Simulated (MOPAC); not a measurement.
**MNDO (COSMO dmso) run of CH3NSeSi (SMILES N#C[SiH2][SeH])**

Aim: the adiabatic singlet–triplet gap of CH3NSeSi at MNDO (COSMO dmso), from 2 runs. 

The results are computed with MOPAC 23.2.5.

6 further runs of the same task are left out: 3 that didn't finish, 3 set aside as unsound or not needed.

## Step 1: The molecule

CH3NSeSi: 7 atoms, total charge 0, spin state singlet. SMILES: `N#C[SiH2][SeH]`. The shape comes from GFN2-xTB, which is rough for such elements, and wasn't checked as a minimum. This is one conformer, not always the lowest. The run starts from this shape.

Bond lengths: N1–C2 1.145 Å, C2–Si3 1.869 Å, Si3–Se4 2.283 Å, Si3–H5 1.460 Å, Si3–H6 1.455 Å, Se4–H7 1.437 Å. Angles: N1–C2–Si3 179.5°, C2–Si3–Se4 109.0°, C2–Si3–H5 106.5°, C2–Si3–H6 108.4°, Se4–Si3–H5 110.6°, Se4–Si3–H6 105.9°, Si3–Se4–H7 96.1°, H5–Si3–H6 116.3°.

## Step 2: A geometry optimisation at MNDO (COSMO dmso)

Input file mol.xyz:

```xyz
7
CH3NSeSi optimise
N     -0.214330    -2.335980     1.143010
C      0.058920    -1.281580     0.790810
Si     0.490670     0.440720     0.208010
Se    -1.291780     1.310710    -0.922910
H      1.642660     0.302260    -0.677850
H      0.674510     1.288310     1.376600
H     -1.360660     0.275560    -1.917670
```

Input file input.mop:

```
CHARGE=0 CYCLES=200 EPS=46.8 MNDO THREADS=1 AUX(PRECISION=6)
CH3NSeSi optimise

N  -0.21433 1 -2.33598 1  1.14301 1
C   0.05892 1 -1.28158 1  0.79081 1
Si  0.49067 1  0.44072 1  0.20801 1
Se -1.29178 1  1.31071 1 -0.92291 1
H   1.64266 1  0.30226 1 -0.67785 1
H   0.67451 1  1.28831 1  1.37660 1
H  -1.36066 1  0.27556 1 -1.91767 1
```

Launch:

```
$ obabel mol.xyz -omop -xk "CHARGE=0 CYCLES=200 EPS=46.8 MNDO THREADS=1 AUX(PRECISION=6)" -O input.mop
$ mopac input.mop
```

input.out, shortened:

```text
MOPAC v23.2.5
MNDO CALCULATION RESULTS
[...]
           Empirical Formula: C H3 N Si Se  =     7 atoms
      MOLECULAR POINT GROUP   :   C1
[...]
 CYCLE:     1 TIME:   0.012 TIME LEFT:  2.00D  GRAD.:   183.547 HEAT:  14.32509
[...]
 CYCLE:    16 TIME:   0.004 TIME LEFT:  2.00D  GRAD.:     0.976 HEAT: 0.1267191
[...]
     SCF FIELD WAS ACHIEVED
[...]
          FINAL HEAT OF FORMATION =          0.12672 KCAL/MOL =       0.53019 KJ/MOL
          VAN DER WAALS AREA      =        131.40 SQUARE ANGSTROMS
          DIELECTRIC ENERGY       =         -0.91114 EV
          COSMO AREA              =        131.40 SQUARE ANGSTROMS
          COSMO VOLUME            =        121.49 CUBIC ANGSTROMS
          GRADIENT NORM           =          0.97569          =       0.36878 PER ATOM
          IONIZATION POTENTIAL    =         10.229963 EV
          HOMO LUMO ENERGIES (EV) =        -10.230 -0.707
          NO. OF FILLED LEVELS    =         11
          MOLECULAR WEIGHT        =        136.0869         POINT GROUP:  C1
[...]
                             CARTESIAN COORDINATES
   1    N       -0.256487207    -2.274591611     1.111965088
   2    C        0.083311377    -1.211692972     0.776632728
   3   Si        0.594990130     0.363785354     0.290643347
   4   Se       -1.335803933     1.293677148    -0.931440185
   5    H        1.578396415     0.369081665    -0.641772584
   6    H        0.707270765     1.250653081     1.308669222
   7    H       -1.417225557     0.333171117    -2.081845529
           Empirical Formula: C H3 N Si Se  =     7 atoms
      MOLECULAR POINT GROUP   :   C1
[...]
              NET ATOMIC CHARGES AND DIPOLE CONTRIBUTIONS
  ATOM NO.   TYPE          CHARGE      No. of ELECS.   s-Pop       p-Pop
    1          N          -0.083748        5.0837     1.81554     3.26821
    2          C          -0.412315        4.4123     1.40056     3.01176
    3         Si           1.920860        2.0791     0.94746     1.13168
    4         Se          -0.984468        6.9845     1.94985     5.03462
    5          H          -0.345146        1.3451     1.34515
    6          H          -0.344457        1.3445     1.34446
    7          H           0.249273        0.7507     0.75073
 DIPOLE           X         Y         Z       TOTAL
 POINT-CHG.     6.261    -1.728     1.507     6.667
 HYBRID        -0.199    -0.409    -0.464     0.649
 SUM            6.062    -2.137     1.043     6.512
[...]
 * JOB ENDED NORMALLY *
[...]
```

It took 0.14 s on 1 thread of Arm Neoverse N1, shared host.

Steps, from the record of the run:

```
step  energy from the first frame kept (eV)  largest force (eV/Å)
   0                                 0.0000                5.6339
   1                                -0.1633                4.4745
   2                                -0.3818                2.1296
   3                                -0.5708                0.6777
   4                                -0.5891                0.3009
   5                                -0.5952                0.3456
   6                                -0.5976                0.2692
   7                                -0.6069                0.3235
   8                                -0.6111                0.1947
   9                                -0.6139                0.0868
  10                                -0.6144                0.0571
  11                                -0.6149                0.0721
  12                                -0.6152                0.0745
  13                                -0.6150                0.0594
  14                                -0.6156                0.0270
  15                                -0.6157                0.0275
```

After the run. Bond lengths: N1–C2 1.165 Å, C2–Si3 1.726 Å, Si3–Se4 2.467 Å, Si3–H5 1.355 Å, Si3–H6 1.355 Å, Se4–H7 1.501 Å. Angles: N1–C2–Si3 179.5°, C2–Si3–Se4 104.6°, C2–Si3–H5 114.4°, C2–Si3–H6 114.2°, Se4–Si3–H5 103.0°, Se4–Si3–H6 101.0°, Si3–Se4–H7 100.4°, H5–Si3–H6 117.0°.

## Step 3: The triplet

mol.xyz: that of step 2 with these lines changed.

```diff
@@ -1,3 +1,3 @@
 7
-CH3NSeSi optimise
+CH3NSeSi
 N     -0.214330    -2.335980     1.143010
```

Input file ch3nsesi.mop:

```
TRIPLET CYCLES=200 EPS=46.8 OPEN(2,2) CHARGE=0 MNDO AUX(PRECISION=6) THREADS=1
CH3NSeSi

N  -0.21433 1 -2.33598 1  1.14301 1
C   0.05892 1 -1.28158 1  0.79081 1
Si  0.49067 1  0.44072 1  0.20801 1
Se -1.29178 1  1.31071 1 -0.92291 1
H   1.64266 1  0.30226 1 -0.67785 1
H   0.67451 1  1.28831 1  1.37660 1
H  -1.36066 1  0.27556 1 -1.91767 1
```

Launch:

```
$ obabel mol.xyz -omop -xk "TRIPLET CYCLES=200 EPS=46.8 OPEN(2,2) CHARGE=0 MNDO AUX(PRECISION=6) THREADS=1" -O ch3nsesi.mop
$ mopac ch3nsesi.mop
```

ch3nsesi.out, shortened:

```text
MOPAC v23.2.5
MNDO CALCULATION RESULTS
[...]
           Empirical Formula: C H3 N Si Se  =     7 atoms
      MOLECULAR POINT GROUP   :   C1
[...]
 CYCLE:     1 TIME:   0.020 TIME LEFT:  2.00D  GRAD.:   167.705 HEAT:  73.42798
[...]
 CYCLE:    21 TIME:   0.059 TIME LEFT:  2.00D  GRAD.:     0.546 HEAT:  63.06681
[...]
     SCF FIELD WAS ACHIEVED
[...]
          FINAL HEAT OF FORMATION =         63.06656 KCAL/MOL =     263.87047 KJ/MOL
          VAN DER WAALS AREA      =        131.41 SQUARE ANGSTROMS
          DIELECTRIC ENERGY       =         -0.40589 EV
          COSMO AREA              =        131.41 SQUARE ANGSTROMS
          COSMO VOLUME            =        121.38 CUBIC ANGSTROMS
          GRADIENT NORM           =          0.54568          =       0.20625 PER ATOM
          NO. OF FILLED LEVELS    =         10
          AND NO. OF OPEN LEVELS  =          2
          MOLECULAR WEIGHT        =        136.0869         POINT GROUP:  C1
[...]
                             CARTESIAN COORDINATES
   1    N       -0.183749411    -2.319936200     1.156134313
   2    C        0.112711471    -1.248314022     0.807140477
   3   Si        0.535659676     0.351307277     0.281378514
   4   Se       -1.359645225     1.354034738    -0.981745605
   5    H        1.639915355     0.279834245    -0.541185255
   6    H        0.826715270     1.124557230     1.384216356
   7    H       -1.446624504     0.375612032    -2.033788994
           Empirical Formula: C H3 N Si Se  =     7 atoms
      MOLECULAR POINT GROUP   :   C1
[...]
              NET ATOMIC CHARGES AND DIPOLE CONTRIBUTIONS
  ATOM NO.   TYPE          CHARGE      No. of ELECS.   s-Pop       p-Pop
    1          N          -0.228753        5.2288     1.81550     3.41325
    2          C          -0.275654        4.2757     1.39539     2.88027
    3         Si           0.929017        3.0710     1.04425     2.02673
    4         Se           0.289934        5.7101     1.94994     3.76013
    5          H          -0.325408        1.3254     1.32541
    6          H          -0.330351        1.3304     1.33035
    7          H          -0.058785        1.0588     1.05878
 DIPOLE           X         Y         Z       TOTAL
 POINT-CHG.    -2.917     5.327    -3.227     6.878
 HYBRID         1.214    -1.061     0.356     1.650
 SUM           -1.704     4.267    -2.871     5.418
[...]
 * JOB ENDED NORMALLY *
[...]
```

Run time: 0.69 s. Hardware: 1 thread of Arm Neoverse N1, shared host.

Steps, from the record of the run:

```csv
step,energy from the first frame kept (eV),largest force (eV/Å)
0,0.0000,5.6050
1,-0.0915,4.9708
2,-0.2702,1.5578
3,-0.3751,0.5340
4,-0.3845,0.3530
5,-0.4013,0.7342
6,-0.4238,0.5748
7,-0.4332,0.3000
8,-0.4360,0.2088
9,-0.4392,0.1149
10,-0.4439,0.1660
11,-0.4465,0.1179
12,-0.4487,0.0702
13,-0.4493,0.0638
14,-0.4505,0.0503
15,-0.4503,0.0432
16,-0.4499,0.0406
17,-0.4497,0.0270
18,-0.4494,0.0326
19,-0.4494,0.0334
20,-0.4493,0.0119
```

After the run. Bond lengths: N1–C2 1.165 Å, C2–Si3 1.736 Å, Si3–Se4 2.489 Å, Si3–H5 1.379 Å, Si3–H6 1.378 Å, Se4–H7 1.439 Å. Angles: N1–C2–Si3 179.3°, C2–Si3–Se4 109.8°, C2–Si3–H5 109.1°, C2–Si3–H6 109.0°, Se4–Si3–H5 109.1°, Se4–Si3–H6 109.9°, Si3–Se4–H7 98.2°, H5–Si3–H6 109.7°.

## Step 4: What came out

At MNDO (COSMO dmso):

```
                                                              quantity          value
                                                singlet: dipole moment         6.51 D
                                                  singlet: HOMO energy      -10.23 eV
                                                  singlet: LUMO energy       -0.71 eV
                                                singlet: HOMO–LUMO gap        9.52 eV
                                            singlet: heat of formation   0.1 kcal/mol
                                                triplet: dipole moment         5.42 D
                                            triplet: heat of formation  63.1 kcal/mol
adiabatic energy of the triplet above the singlet (no zero-point term)       2.729 eV
```

The adiabatic energy of the triplet above the singlet (no zero-point term) is 2.73 eV (63 kcal/mol). The optimisation (singlet) took 15 steps and changed the energy by -0.616 eV. The optimisation (triplet) took 20 steps and changed the energy by -0.449 eV.
